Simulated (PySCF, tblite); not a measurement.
**C4H9PSe: geometry, infrared bands and NMR shifts**

What infrared bands and NMR shifts should C4H9PSe (`[Se]=[PH]1CCCC1`) show?

Computed with tblite 0.8.0 and PySCF 2.14.0, with density-fitted response routines of our own, on a single molecule in the gas phase. Atoms are numbered from 0 throughout.

## 1. The molecule as given

15 atoms, charge 0, multiplicity 1; geometry from: force field or distance geometry start.

Bonds of the start (Å): Se0–P1 2.03, P1–C2 1.84, C2–C3 1.48, C3–C4 1.47, C4–C5 1.50, C5–P1 1.83, P1–H6 1.39, C2–H7 1.10, C2–H8 1.09, C3–H9 1.12, C3–H10 1.13, C4–H11 1.11, C4–H12 1.13, C5–H13 1.10, C5–H14 1.11.

## 2. Relaxing the molecule with GFN2-xTB

Job settings and geometry (Å):

```
{"job": {"kind": "relax", "xc": "GFN2-xTB", "basis": "xTB"}, "charge": 0, "multiplicity": 1}
Se     1.063800     1.717000     1.505700
P      0.887900     1.087000    -0.418000
C      1.187500    -0.711500    -0.175600
C     -0.055300    -1.102600     0.533400
C     -1.158200    -0.138600     0.397200
C     -0.899200     0.832000    -0.715300
H      1.542800     1.588400    -1.541900
H      1.211100    -1.117900    -1.192500
H      2.120200    -0.823700     0.385900
H     -0.368000    -2.156200     0.300400
H      0.211000    -1.148500     1.631700
H     -2.136600    -0.653200     0.291700
H     -1.216200     0.470100     1.344600
H     -1.461000     1.769500    -0.639000
H     -0.934300     0.396200    -1.730400
```

Command:

```bash
$ OMP_NUM_THREADS=1 python probes_run.py task.json out
```

One launch serves the whole session: the jobs run in the order shown.

Output:

```text
step      E/eV     max force
  0    -512.86699    3.796
  1    -513.20585    1.710
  2    -513.29882    1.278
  3    -513.45726    0.687
  4    -513.50530    0.652
  5    -513.53702    0.604
  6    -513.56226    0.496
  7    -513.58861    0.531
  8    -513.61070    0.357
  9    -513.62575    0.311
 10    -513.63583    0.305
 11    -513.64721    0.462
 12    -513.65740    0.395
 13    -513.66536    0.185
 14    -513.67199    0.193
 15    -513.67766    0.226
 16    -513.68176    0.171
 17    -513.68394    0.147
 18    -513.68522    0.142
 19    -513.68683    0.128
 20    -513.68909    0.176
 21    -513.69141    0.149
 22    -513.69300    0.095
 23    -513.69388    0.070
 24    -513.69452    0.073
 25    -513.69518    0.068
 26    -513.69582    0.062
 27    -513.69654    0.077
 28    -513.69761    0.112
 29    -513.69938    0.136
 30    -513.70182    0.160
 31    -513.70405    0.114
 32    -513.70541    0.073
 33    -513.70616    0.067
 34    -513.70676    0.066
 35    -513.70746    0.068
 36    -513.70805    0.055
 37    -513.70844    0.044
 38    -513.70869    0.036
 39    -513.70895    0.044
 40    -513.70930    0.058
 41    -513.70978    0.076
 42    -513.71032    0.064
 43    -513.71087    0.077
 44    -513.71150    0.079
 45    -513.71239    0.114
 46    -513.71357    0.146
 47    -513.71491    0.117
 48    -513.71632    0.098
 49    -513.71796    0.117
 50    -513.72020    0.215
 51    -513.72338    0.286
 52    -513.72389    0.447
 53    -513.72879    0.337
 54    -513.73443    0.199
 55    -513.74019    0.173
 56    -513.74981    0.511
 57    -513.76482    0.228
 58    -513.78185    0.305
 59    -513.79121    0.652
 60    -513.81489    0.268
 61    -513.82689    0.237
 62    -513.81771    0.608
 63    -513.84792    0.220
 64    -513.85411    0.204
 65    -513.86332    0.212
 66    -513.86598    0.156
 67    -513.86763    0.110
 68    -513.87003    0.107
 69    -513.87171    0.112
 70    -513.87284    0.082
 71    -513.87390    0.072
 72    -513.87489    0.077
 73    -513.87554    0.058
 74    -513.87599    0.054
 75    -513.87632    0.045
 76    -513.87664    0.047
 77    -513.87702    0.054
 78    -513.87745    0.050
 79    -513.87793    0.048
 80    -513.87849    0.050
 81    -513.87918    0.060
 82    -513.87994    0.060
 83    -513.88067    0.076
 84    -513.88133    0.069
 85    -513.88198    0.064
 86    -513.88266    0.063
 87    -513.88326    0.047
 88    -513.88350    0.044
 89    -513.88378    0.029
 90    -513.88388    0.026
 91    -513.88401    0.012
 92    -513.88405    0.010
 93    -513.88408    0.010
```

Step by step: (not every step is listed)

```tsv
step	energy from step 0 (eV)	largest force (eV/Å)
0	0.0000	3.7965
1	-0.3389	1.7102
2	-0.4318	1.2783
3	-0.5903	0.6865
4	-0.6383	0.6518
5	-0.6700	0.6042
6	-0.6953	0.4956
7	-0.7216	0.5314
8	-0.7437	0.3575
16	-0.8148	0.1705
24	-0.8275	0.0727
32	-0.8384	0.0734
40	-0.8423	0.0581
48	-0.8493	0.0980
56	-0.8828	0.5105
64	-0.9871	0.2043
72	-1.0079	0.0771
80	-1.0115	0.0505
88	-1.0165	0.0439
89	-1.0168	0.0292
90	-1.0169	0.0258
91	-1.0170	0.0122
92	-1.0171	0.0102
93	-1.0171	0.0099
```

Close pairs (by a distance rule), those that changed most:

```tsv
bond	before (Å)	after (Å)	change (Å)
C3–C4	1.471	1.528	+0.057
Se0–P1	2.032	2.078	+0.046
C2–C3	1.483	1.526	+0.042
C3–H10	1.131	1.090	-0.041
C4–H12	1.128	1.092	-0.035
C3–H9	1.123	1.092	-0.031
C4–C5	1.499	1.530	+0.031
P1–C5	1.830	1.851	+0.022
```

The final coordinates are the input of the step that follows.

## 3. Harmonic vibrations with GFN2-xTB

Job settings and geometry (Å):

```
{"job": {"kind": "ir", "xc": "GFN2-xTB", "basis": "xTB"}, "charge": 0, "multiplicity": 1}
Se     1.828000     2.730390     0.293058
P      0.911361     1.053083    -0.522020
C      1.217835    -0.583670     0.270446
C     -0.121922    -1.309097     0.192233
C     -1.196879    -0.264306     0.487311
C     -0.933791     0.927467    -0.434701
H      1.187817     0.809398    -1.871906
H      2.035117    -1.120227    -0.213938
H      1.503121    -0.387071     1.308561
H     -0.270932    -1.711285    -0.812220
H     -0.165649    -2.135560     0.902244
H     -2.198978    -0.665740     0.332912
H     -1.110996     0.052408     1.529088
H     -1.352575     1.857574    -0.047477
H     -1.335942     0.754626    -1.435504
```

Output:

```text
mode    cm-1     km/mol
  1      51.6      2.15
  2     144.1      2.48
  3     207.1      0.70
  4     262.3      0.19
  5     366.2      3.61
  6     498.8      5.71
  7     524.8     13.53
  8     688.3     41.98
  9     711.0     45.80
 10     715.9      3.01
 11     774.9    101.13
 12     821.1     44.34
 13     870.0    170.90
 14     903.3     76.30
 15     933.1      4.36
 16     971.5      4.65
 17    1009.1      1.16
 18    1037.9     39.96
 19    1087.8      2.07
 20    1110.4     41.24
 21    1176.1      2.34
 22    1190.3      1.37
 23    1240.0      1.02
 24    1242.8      4.20
 25    1308.4      0.31
 26    1324.6      1.41
 27    1424.4      0.29
 28    1430.1      8.55
 29    1477.8      3.25
 30    1486.8      1.93
 31    2191.8    253.54
 32    2942.2      6.16
 33    2954.1      8.53
 34    2970.5      1.05
 35    2974.6      7.76
 36    2979.4     13.15
 37    2986.2     57.69
 38    2994.4     18.96
 39    2999.8     49.76
```

Which atoms move in the most intense modes:

```tsv
cm⁻¹	km/mol	atoms
711	45.8	P1 31 %, C2 25 %, H8 11 %
775	101.1	H6 36 %, H13 20 %, C5 17 %, P1 11 %
821	44.3	H6 44 %
870	170.9	H6 26 %, C2 13 %, H7 12 %
903	76.3	H11 12 %, H6 11 %, H9 11 %
2192	253.5	H6 97 %
2986	57.7	H12 38 %, H13 22 %, H9 21 %
3000	49.8	H10 48 %, H11 38 %
```

## 4. Shielding tensors: PBE0/pcSseg-1

Same as in step 3 but for these lines:

```diff
@@ -1,2 +1,2 @@
-{"job": {"kind": "ir", "xc": "GFN2-xTB", "basis": "xTB"}, "charge": 0, "multiplicity": 1}
+{"job": {"kind": "nmr", "xc": "PBE0", "basis": "pcSseg-1"}, "charge": 0, "multiplicity": 1}
 Se     1.828000     2.730390     0.293058
```

With the program's defaults for keys left out, this is: GIAO PBE0/pcSseg-1 NMR shielding, non-relativistic, gas phase.

Output:

```text
coarse grid: 56712 points
cycle   1  E = -2899.8261191761  dE = -2.253e-01  |g| = 7.151e-01  |ddm| = 3.636e+00
cycle   2  E = -2899.8134957376  dE =  1.262e-02  |g| = 5.020e-01  |ddm| = 1.429e+00
cycle   3  E = -2899.8666375401  dE = -5.314e-02  |g| = 2.277e-01  |ddm| = 1.085e+00
cycle   4  E = -2899.8807298654  dE = -1.409e-02  |g| = 4.594e-02  |ddm| = 3.582e-01
cycle   5  E = -2899.8810280996  dE = -2.982e-04  |g| = 1.701e-02  |ddm| = 6.948e-02
cycle   6  E = -2899.8811128388  dE = -8.474e-05  |g| = 1.705e-03  |ddm| = 2.811e-02
cycle   7  E = -2899.8811136607  dE = -8.219e-07  |g| = 4.261e-04  |ddm| = 3.181e-03
final grid: 118184 points
cycle   8  E = -2899.8811086823  dE = -8.561e-08  |g| = 4.273e-04  |ddm| = 2.755e-03
cycle   9  E = -2899.8811086534  dE =  2.894e-08  |g| = 5.286e-04  |ddm| = 1.487e-03
cycle  10  E = -2899.8811087347  dE = -8.129e-08  |g| = 1.020e-04  |ddm| = 9.378e-04
cycle  11  E = -2899.8811087372  dE = -2.508e-09  |g| = 1.173e-05  |ddm| = 1.529e-04
cycle  12  E = -2899.8811087372  dE = -3.638e-11  |g| = 3.958e-06  |ddm| = 1.516e-05
converged SCF energy = -2899.8811087372

GIAO shielding tensors (ppm)
atom      isotropic    diamagn.    paramagn.     s11        s22        s33       span
  0 Se    2188.654    2999.421    -810.767   2083.870   2199.728   2282.362    198.492
  1 P      305.802     962.855    -657.052    178.024    286.780    452.603    274.580
  2 C      145.999     255.034    -109.035    118.381    145.622    173.995     55.614
  3 C      155.740     248.882     -93.141    131.824    161.896    173.500     41.676
  4 C      156.937     248.500     -91.563    134.562    161.782    174.468     39.907
  5 C      148.667     254.854    -106.187    117.183    155.048    173.771     56.588
  6 H       24.414      27.597      -3.183     19.301     21.817     32.123     12.822
  7 H       29.175      30.009      -0.834     25.044     27.482     34.999      9.955
  8 H       30.086      30.916      -0.830     25.552     29.809     34.897      9.344
  9 H       30.404      31.314      -0.910     25.913     27.888     37.411     11.498
 10 H       29.564      29.948      -0.384     24.171     26.838     37.683     13.513
 11 H       29.663      29.988      -0.325     24.157     27.133     37.700     13.543
 12 H       29.878      31.037      -1.160     25.911     27.784     35.937     10.026
 13 H       29.886      30.264      -0.378     25.459     28.965     35.232      9.773
 14 H       29.554      30.866      -1.312     25.159     27.286     36.218     11.059
```

It took 33 s on 1 thread of Arm Neoverse V1, shared host; peak memory 0.75 GiB.

The references, computed at this level on geometries of the same kind, shield at (ppm): ¹H TMS 31.72, ¹³C TMS 186.9, ³¹P H3PO4 318.4, ⁷⁷Se Me2Se 1758. Their shielding less the atom's gives the shift. The references are single molecules in the gas phase, so shifts against H2O, NH3, PH3, H3PO4 or CFCl3 are not on the usual liquid scales and can be off by tens of ppm. Atoms listed in one row are averaged.

```tsv
atoms	environment	σ (ppm)	δ (ppm)
C2, C5	sp3 CH2 bonded to P	147.3	39.6
C3, C4	sp3 CH2 in a ring	156.3	30.6
H6	hydrogen on a phosphorus bonded to 2 C, Se, in a 5-membered ring	24.41	7.30
H7, H14	hydrogen on an sp3 CH2 bonded to P	29.36	2.35
H10, H12	hydrogen on an sp3 CH2 in a ring	29.72	2.00
H8, H13	hydrogen on an sp3 CH2 bonded to P	29.99	1.73
H9, H11	hydrogen on an sp3 CH2 in a ring	30.03	1.68
Se0	selenium bonded to P	2189	-430
P1	phosphorus bonded to 2 C, Se, H, in a 5-membered ring	305.8	12.6
```

Charges from the same density, by scheme (e):

```tsv
atoms	Mulliken	IAO	Hirshfeld	ESP fit
Se0	-0.45	-0.55	-0.33	-0.29
P1	0.48	0.86	0.30	-0.17
C2, C5	-0.42	-0.48	-0.11	-0.04
C3, C4	-0.23	-0.26	-0.07	-0.03
```

Mayer bond orders: Se0–P1 1.58, P1–C2 0.91, C2–C3 1.01, C3–C4 1.02, C4–C5 1.03, C5–P1 0.90.

Ring of atoms P1, C2, C3, C4, C5: NICS(0) -5.6, NICS(1) -4.2, NICS(1)zz -2.7 ppm (means of both faces).

The fields below are evaluated on a grid from the run's orbitals.

Frontier orbitals at PBE0/pcSseg-1, with the share of their density that lies nearest to each atom:

```tsv
orbital	energy (eV)	lies on
HOMO	-6.01	Se0 81 %; P1 6 %
LUMO	0.22	H6 24 %; P1 16 %; Se0 16 %
```

ELF in a plane through or near 7 of the atoms.

Ten even steps from ' ' (0.00) to '@' (1.00):
```
                                                        
                                                        
                                                        
                    ..====::                            
                    **@@@@##--                          
          ....      ##@@@@%%++..  ++@@@@++              
      ..--====::    --%%@@**++==--@@@@@@@@::            
    ::++######++::::--**----**%%**@@@@@@@@::            
    ==**%%%%##****++**@@%%**%%**--**%%%%++              
  ..++##%%%%##**%%::==..**....**%%%%--                  
  ..++##%%%%##**##::##..**....**##**==::                
    ==**##%%##++**++==%%%%++##%%::==@@@@%%::            
    ::++**##**==----++##--++--@@**@@@@@@@@==            
      ..--====::    ..==##++++==::**@@@@@@::            
            ..      ..**%%%%##--  ..++**--              
                    ..++%%%%**..                        
                      ::====::                          
                                                        
                                                        
                                                        
```
The map spans 11.4 Å across and 9.7 Å up, centred on the molecule. Atoms in the plane (x, y in Å): P1 (-1.5, -0.1), C2 (-0.2, -1.4), C3 (1.1, -0.7), C4 (1.0, 0.8), C5 (-0.3, 1.3), H10 (2.0, -1.2), H11 (1.9, 1.4).

On the surface of density 0.002 e/bohr³ the electrostatic potential runs from -1.37 V near Se0 to 1.20 V near H6.

## 5. What came out

```
                                                               quantity                             value
                              strongest single infrared mode (GFN2-xTB)             2192 cm⁻¹, 254 km/mol
                                           zero-point energy (GFN2-xTB)                     75.7 kcal/mol
¹³C shifts against TMS (PBE0/pcSseg-1, means over atoms taken as alike)                    39.6, 30.6 ppm
 ¹H shifts against TMS (PBE0/pcSseg-1, means over atoms taken as alike)  7.30, 2.35, 2.00, 1.73, 1.68 ppm
                              ⁷⁷Se shifts against Me2Se (PBE0/pcSseg-1)                          -430 ppm
                               ³¹P shifts against H3PO4 (PBE0/pcSseg-1)                          12.6 ppm
                                  surface potential, least and greatest                -1.37 V and 1.20 V
```

**Reading.** Over 93 steps the energy fell by 1.017 eV; of the close pairs, C3–C4 changed most, 1.471 to 1.528 Å. All 39 modes are real, so the xTB geometry is a minimum. The strongest single mode, at 2192 cm⁻¹, moves mainly H6. Unscaled tight-binding wavenumbers are off by several per cent, some by more. Its intensities can rank the bands wrongly. At PBE0/pcSseg-1: The widest tensor belongs to P1: span 275 ppm, with a paramagnetic part of -657 ppm. Spin-orbit coupling is left out, which matters for shieldings and couplings at and beside the heavy atoms.
